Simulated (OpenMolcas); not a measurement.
# A OpenMolcas job on CH2SZn

Wanted: the charge distribution of CH2SZn.

Program for the calculation: OpenMolcas 26.06.

4 further runs of the same task are left out: 2 that didn't finish, 2 set aside as unsound or not needed.

## (1) The molecule

CH2SZn: 5 atoms, total charge 0, spin state singlet. The shape comes from GFN2-xTB, which is rough for such elements, and wasn't checked as a minimum.

Bond lengths: C1–S2 1.657 Å, C1–Zn3 2.257 Å, C1–H4 1.088 Å, C1–H5 1.088 Å. Angles: S2–C1–Zn3 113.4°, S2–C1–H4 117.8°, S2–C1–H5 117.8°, Zn3–C1–H4 93.2°, Zn3–C1–H5 93.3°, H4–C1–H5 115.2°.

## (2) The job

Contents of mol.xyz:

```xyz
5

C      0.179070    -0.137220     0.203420
S      1.115330     1.150030     0.664260
Zn    -1.366890     0.389230    -1.355050
H      0.637750    -0.900660    -0.421890
H     -0.565260    -0.501370     0.909250
```

Contents of job.input:

```
&GATEWAY
COORD=mol.xyz
BASIS=def-TZVP
GROUP=NoSym
RICD
RF-INPUT
PCM-Model
Solvent=benzene
Conductor
End of RF-Input
&SEWARD
&SCF
KSDFT=2
1.0 GGA_X_PW91
1.0 GGA_C_PW91
PRORBITALS=1 1
MaxCycle=100
&LOCALISATION
BOYS
```

On the command line:

```
$ export MOLCAS_MEM=1860
$ pymolcas job.input > job.log
```

The program printed:

```text
--- Start Module: gateway ---

                                              &GATEWAY

                       available to each process: 1.9 GB of memory, 1 thread

++    Symmetry information:
      ---------------------

                    Character Table for C1

                             E
                    a        1  x, y, xy, Rz, z, xz, Ry, yz, Rx, I
--

++    Basis set information:
      ----------------------

      Basis set label: C.DEF-TZVP.........

      Electronic valence basis set:
      ------------------
      Associated Effective Charge   6.000000 au
      Associated Actual Charge      6.000000 au
      Nuclear Model: Point charge

      Shell  nPrim  nBasis  Cartesian Spherical Contaminant
         s      11       5        X
         p       6       3        X
         d       1       1                 X

      Basis set label: S.DEF-TZVP.........

      Electronic valence basis set:
      ------------------
      Associated Effective Charge  16.000000 au
      Associated Actual Charge     16.000000 au
      Nuclear Model: Point charge

      Shell  nPrim  nBasis  Cartesian Spherical Contaminant
         s      14       5        X
         p       9       4        X
         d       1       1                 X

      Basis set label: ZN.DEF-TZVP.........

[... 75 lines left out ...]
                       available to each process: 1.9 GB of memory, 1 thread

               SEWARD will generate:
                  Multipole Moment integrals up to order  2
                  Kinetic Energy integrals
                  Nuclear Attraction integrals (point charge)
                  One-Electron Hamiltonian integrals
                  Velocity integrals
                  Reaction Field integrals (PCM)
                  Orbital angular momentum around ( -0.8511   1.0073  -1.0738 )
                  Velocity quadrupole around ( -0.8511   1.0073  -1.0738 )
                  RI decomposed two-electron repulsion integrals stored Cholesky style
                   - acCD auxiliary basis
                   - CD Threshold:   1.00E-04

                   Integrals are discarded if absolute value <: 1.00E-14
                   Integral cutoff threshold is set to       <: 1.00E-16

            Nuclear Potential Energy            175.74786283 au

      Basis set specifications :
      Symmetry species         a
      Basis functions           86

--- Stop Module: seward /rc=_RC_ALL_IS_WELL_ ---

--- Start Module: scf ---

                                                &SCF

                       available to each process: 1.9 GB of memory, 1 thread

 Unidentified key word:MaxCycle
 >>>>> Input file for module SCF  <<<<<
KSDFT
2
1.0 GGA_X_PW91
1.0 GGA_C_PW91
PRORBITALS
1 1
 ******   Error  *******
MaxCycle

 ###############################################################################
 ###    ERROR: Error in FindErrorLine                                        ###
 ###############################################################################
--- Stop Module: scf /rc=_RC_INPUT_ERROR_ ---

.####################.
.# User input error #.
.####################.

    Timing: Wall=1.47 User=1.29 System=0.17
```

Wall time 1.6 s (1 thread of Arm Neoverse V2, shared host); peak memory 0.26 GiB.

## (3) Diagnosis

The job stopped with an error part of the way.

The log says `ERROR: Error in FindErrorLine`. What is wrong: the input text is malformed or holds a word that the program doesn't know (`MaxCycle=100`).
